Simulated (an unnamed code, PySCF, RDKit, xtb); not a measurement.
# LiBTe: from the formula to a structure, part 2 of 2

Given the formula LiBTe and nothing else, which arrangement of the atoms is the most stable in the gas at 400 K, and what are its properties?

xtb, the unnamed code and PySCF; isolated molecules.

## 14. Electronic excitations (TD-B3LYP/def2-SVPD)

An in-house driver calls PySCF's response routines at TD-B3LYP/def2-SVPD; it has no typed input.

Log:

```text
coarse grid: 18296 points
cycle   1  E = -298.3127721204  dE = -2.580e+01  |g| = 2.895e+00  |ddm| = 1.395e+01
cycle   2  E = -293.4198842962  dE =  4.893e+00  |g| = 3.762e+00  |ddm| = 1.409e+01
cycle   3  E = -299.5540036605  dE = -6.134e+00  |g| = 1.196e+00  |ddm| = 8.172e+00
cycle   4  E = -298.8497838998  dE =  7.042e-01  |g| = 1.949e+00  |ddm| = 3.864e+00
cycle   5  E = -300.3827534936  dE = -1.533e+00  |g| = 3.323e-01  |ddm| = 1.879e+00
cycle   6  E = -300.4372553704  dE = -5.450e-02  |g| = 6.103e-02  |ddm| = 6.723e-01
cycle   7  E = -300.4389614437  dE = -1.706e-03  |g| = 1.712e-02  |ddm| = 1.713e-01
cycle   8  E = -300.4390802481  dE = -1.188e-04  |g| = 4.498e-03  |ddm| = 3.669e-02
cycle   9  E = -300.4390903902  dE = -1.014e-05  |g| = 3.336e-04  |ddm| = 9.222e-03
cycle  10  E = -300.4390904204  dE = -3.023e-08  |g| = 1.674e-04  |ddm| = 8.946e-04
final grid: 36104 points
cycle  11  E = -300.4390795658  dE =  6.577e-08  |g| = 4.307e-04  |ddm| = 8.597e-04
cycle  12  E = -300.4390790137  dE =  5.521e-07  |g| = 1.220e-03  |ddm| = 2.111e-03
cycle  13  E = -300.4390796440  dE = -6.302e-07  |g| = 3.275e-05  |ddm| = 1.521e-03
cycle  14  E = -300.4390796443  dE = -3.940e-10  |g| = 2.565e-06  |ddm| = 6.925e-05
converged SCF energy = -300.4390796443

Static polarisability (au): isotropic 83.289, principal 65.986 65.986 117.897

Singlet excitations
state   eV       nm        f      main configurations
  1   3.1848    389.3   0.00000   H->L+1 0.49, H-1->L+2 0.49
  2   3.3441    370.8   0.00473   H->L 0.99
  3   3.3441    370.8   0.00473   H-1->L 0.99
  4   3.3501    370.1   0.00000   H-1->L+1 0.49, H->L+2 0.49
  5   3.3501    370.1   0.00000   H-1->L+2 0.49, H->L+1 0.49
  6   3.5155    352.7   0.12146   H-2->L 0.99
  7   3.7293    332.5   0.02385   H-2->L+1 0.96
  8   3.7293    332.5   0.02385   H-2->L+2 0.96

Triplet excitations (Tamm-Dancoff, eV): 2.6326 2.8294 2.8294
```

The roots found:

```
excited state  energy (eV)  strength
            1        3.185    0.0000
            2        3.344    0.0047
            3        3.344    0.0047
            4        3.350    0.0000
            5        3.350    0.0000
            6        3.515    0.1215
            7        3.729    0.0238
            8        3.729    0.0238
```

## 15. The cation at the same geometry (PBE0/def2-TZVPD)

Contents of input.yaml:

```yaml
crystal:
  periodic: [false, false, false]
  atoms:
    - {symbol: B, position_ang: [0.000000, 0.000000, -0.040903]}
    - {symbol: Li, position_ang: [0.000000, 0.000000, 2.070380]}
    - {symbol: Te, position_ang: [0.000000, 0.000000, -2.029477]}
basis:
  gaussian:
    orbitals: def2-TZVPD
total_charge: 1
magnetization:
  spin_polarized: true
  initial_magnetization: 1
hamiltonian:
  xc: pbe0
```

The run is started by

```
dft run input.yaml --threads 1 --pin off --max-ram 2610MiB --events-out events.jsonl --progress --plain --runs-dir runs
```

Log:

```text
Warning: RAYON_NUM_THREADS=1 ignored (pool sized by the plan → 1); use --threads N
Functional definition: PBE0
  name "PBE0"
  parameter a = 0.25
  parameter kappa = 0.804
  parameter beta = 0.06672455060314922
  exchange = (1 - a)*pbe_x(kappa = kappa, mu = beta*pi^2/3) + a*exact_x
  correlation = pbe_c(beta = beta)
807 factors; their error is unknown
mean field evaluation 1: about -8159.9218 eV, gradient 2.8e1 eV
mean field evaluation 2: about -8145.8614 eV, gradient 5.0e1 eV
mean field evaluation 4: about -8164.3366 eV, gradient 2.9e0 eV
mean field evaluation 8: about -8164.5471 eV, gradient 3.6e-1 eV
mean field evaluation 16: about -8164.5476 eV, gradient 1.1e-4 eV
mean field evaluation 32: about -8164.5536 eV, gradient 9.3e-6 eV
mean field -8164.55361506 eV, -300.0418112202 hartree, gradient 9.2e-6 eV, S^2 0.790010; 4 other end points of the search recorded, 0 dependent functions left out
reference -8164.55364056 eV, -300.0418121572 hartree; 16, 15 occupied and 97, 98 virtual orbitals, 807 factors
Total energy: -8164.55364056 eV, -300.0418121572 hartree
```

Run time: 10 s. Hardware: 1 thread of Intel Xeon 6975P-C (Granite Rapids), shared host.

Difference from the parent: 7.92 eV.

## 16. The anion at the same geometry (PBE0/def2-TZVPD)

Edit input.yaml of step 15 so:

```diff
@@ -1 +1,4 @@
+basis:
+  gaussian:
+    orbitals: def2-TZVPD
 crystal:
@@ -6,6 +9,3 @@
     - {symbol: Te, position_ang: [0.000000, 0.000000, -2.029477]}
-basis:
-  gaussian:
-    orbitals: def2-TZVPD
-total_charge: 1
+total_charge: -1
 magnetization:
@@ -14,2 +14,4 @@
 hamiltonian:
-  xc: pbe0
+  xc: {name: PBE0}
+scf:
+  lower_state_search: "off"
```

The run is started by

```
dft run input.yaml --threads 1 --pin off --max-ram 2610MiB --events-out events.jsonl --progress --plain --runs-dir runs
```

Log (excerpt; [...] marks lines left out):

```text
Warning: RAYON_NUM_THREADS=1 ignored (pool sized by the plan → 1); use --threads N
Functional definition: PBE0
  name "PBE0"
[...]
807 factors; their error is unknown
[...]
mean field -8173.21830010 eV, -300.3602325222 hartree, gradient 3.3e-6 eV, S^2 0.750115; 0 other end points of the search recorded, 0 dependent functions left out
reference -8173.21833729 eV, -300.3602338890 hartree; 17, 16 occupied and 96, 97 virtual orbitals, 807 factors
Total energy: -8173.21833729 eV, -300.3602338890 hartree
Checks for a lower state left out: stability, starts, cluster_reference, orbital_swaps, neighbouring_geometries, increment
```

Wall time 1.7 s (1 thread of Intel Xeon 6975P-C (Granite Rapids), shared host).

Parent less the species with the added electron: 0.75 eV.

## 17. The triplet at the same geometry (PBE0/def2-TZVPD)

Contents of input.yaml:

```yaml
crystal:
  periodic: [false, false, false]
  atoms:
    - symbol: B
      position_ang: [0.000000, 0.000000, -0.040903]
    - symbol: Li
      position_ang: [0.000000, 0.000000, 2.070380]
    - symbol: Te
      position_ang: [0.000000, 0.000000, -2.029477]
basis:
  gaussian: {orbitals: def2-TZVPD}
magnetization: {spin_polarized: true, initial_magnetization: 2}
hamiltonian: {xc: {name: PBE0}}
```

The run is started by

```
dft run input.yaml --threads 1 --pin off --max-ram 2610MiB --events-out events.jsonl --progress --plain --runs-dir runs
```

Log (excerpt; [...] marks lines left out):

```text
Warning: RAYON_NUM_THREADS=1 ignored (pool sized by the plan → 1); use --threads N
Functional definition: PBE0
  name "PBE0"
[...]
807 factors; their error is unknown
[...]
mean field -8169.75755583 eV, -300.2330525162 hartree, gradient 2.2e-6 eV, S^2 2.022500; 16 other end points of the search recorded, 0 dependent functions left out
reference -8169.75759790 eV, -300.2330540622 hartree; 17, 15 occupied and 96, 98 virtual orbitals, 807 factors
Total energy: -8169.75759790 eV, -300.2330540622 hartree
```

Wall time 30 s (1 thread of Intel Xeon 6975P-C (Granite Rapids), shared host).

It lies 2.71 eV above the singlet.

## 18. Stability of the closed-shell solution (PBE0/def2-SVP)

Contents of start.xyz:

```xyz
3
BLiTe
B      0.000000     0.000000    -0.040903
Li     0.000000     0.000000     2.070380
Te     0.000000     0.000000    -2.029477
```

Contents of calc.py:

```python
from pyscf import gto, dft

mol = gto.M(
    atom='start.xyz',
    ecp={'Te': 'def2-svp'},
    basis='def2-svp',
    verbose=3,
    max_memory=1860,
)

mf = dft.RKS(mol, xc='pbe0')
mf = mf.density_fit(auxbasis='def2-universal-jkfit')
mf.max_cycle = 100
mf.grids.level = 3
mf.kernel()
if not mf.converged:
    mf = mf.newton().run(mf.mo_coeff, mf.mo_occ)

e_tot = mf.e_tot
print('E = %.10f Eh' % e_tot)
mo_i, mo_e, stable_i, stable_e = mf.stability(internal=True, external=True, return_status=True)
print('stable: internal', stable_i, 'external', stable_e)
```

The run is started by

```
OMP_NUM_THREADS=1 python calc.py
```

Log:

```text
converged SCF energy = -300.291812813562
E = -300.2918128136 Eh
<class 'pyscf.df.df_jk.DFRKS'> wavefunction is stable in the internal stability analysis
<class 'pyscf.df.df_jk.DFRKS'> wavefunction is stable in the real -> complex stability analysis
<class 'pyscf.df.df_jk.DFRKS'> wavefunction is stable in the RHF/RKS -> UHF/UKS stability analysis
stable: internal True external True
```

## 19. Results

This closing draws on all 2 parts.

| quantity | value |
| --- | --- |
| lowest structure found | [Li][B]=[Te], singlet, C∞v |
| next finalist | [Li]1[B][Te]1 ‡, triplet, 40.8 kcal/mol higher in G |
| share at equilibrium, among the finalists | 100.0 % |
| funnel | 5 starts, 2 minima at GFN2-xTB, 4 screening runs, 3 relaxed, 2 ranked |
| harmonic wavenumbers, lowest and highest (B3LYP-D3(BJ)/def2-SVP) | 158 and 927 cm⁻¹ |
| rotational constants, same geometry | 0.1185 cm⁻¹ |
| dipole moment (PBE0/def2-TZVPD) | 8.29 D |
| HOMO energy (PBE0/def2-TZVPD) | -5.90 eV |
| LUMO energy (PBE0/def2-TZVPD) | -1.47 eV |
| HOMO–LUMO gap (PBE0/def2-TZVPD) | 4.43 eV |
| lowest excitation (TD-B3LYP/def2-SVPD) | 3.18 eV (f = 0.000) |
| lowest triplet excitation, same level, Tamm-Dancoff | 2.63 eV |
| vertical ionisation energy | 7.92 eV |
| vertical electron affinity | 0.75 eV |
| vertical triplet less singlet | +2.71 eV |

**Reading.** The search ends on `[Li][B]=[Te]`. Among the finalists first place is clear (40.8 kcal/mol); structures outside the list aren't covered. B3LYP-D3(BJ)/def2-SVP, HF/def2-TZVPP and MP2/def2-TZVPP already put its bonding pattern lowest among the structures in one piece. A large T1 diagnostic among the finalists warns that one reference determinant may not suffice. It concerns: the winner. Spin-orbit coupling, which matters for elements this heavy, is left out. Lowest found is not proven lowest: the search is finite, and each finalist counts with one conformer. Bonds to the alkali or alkaline-earth atom are largely ionic, and its place along soft bends is ill-defined.

‡ marks the bonded skeleton alone, with all bonds drawn single: no Lewis structure was assigned that passes a check against the bond lengths.
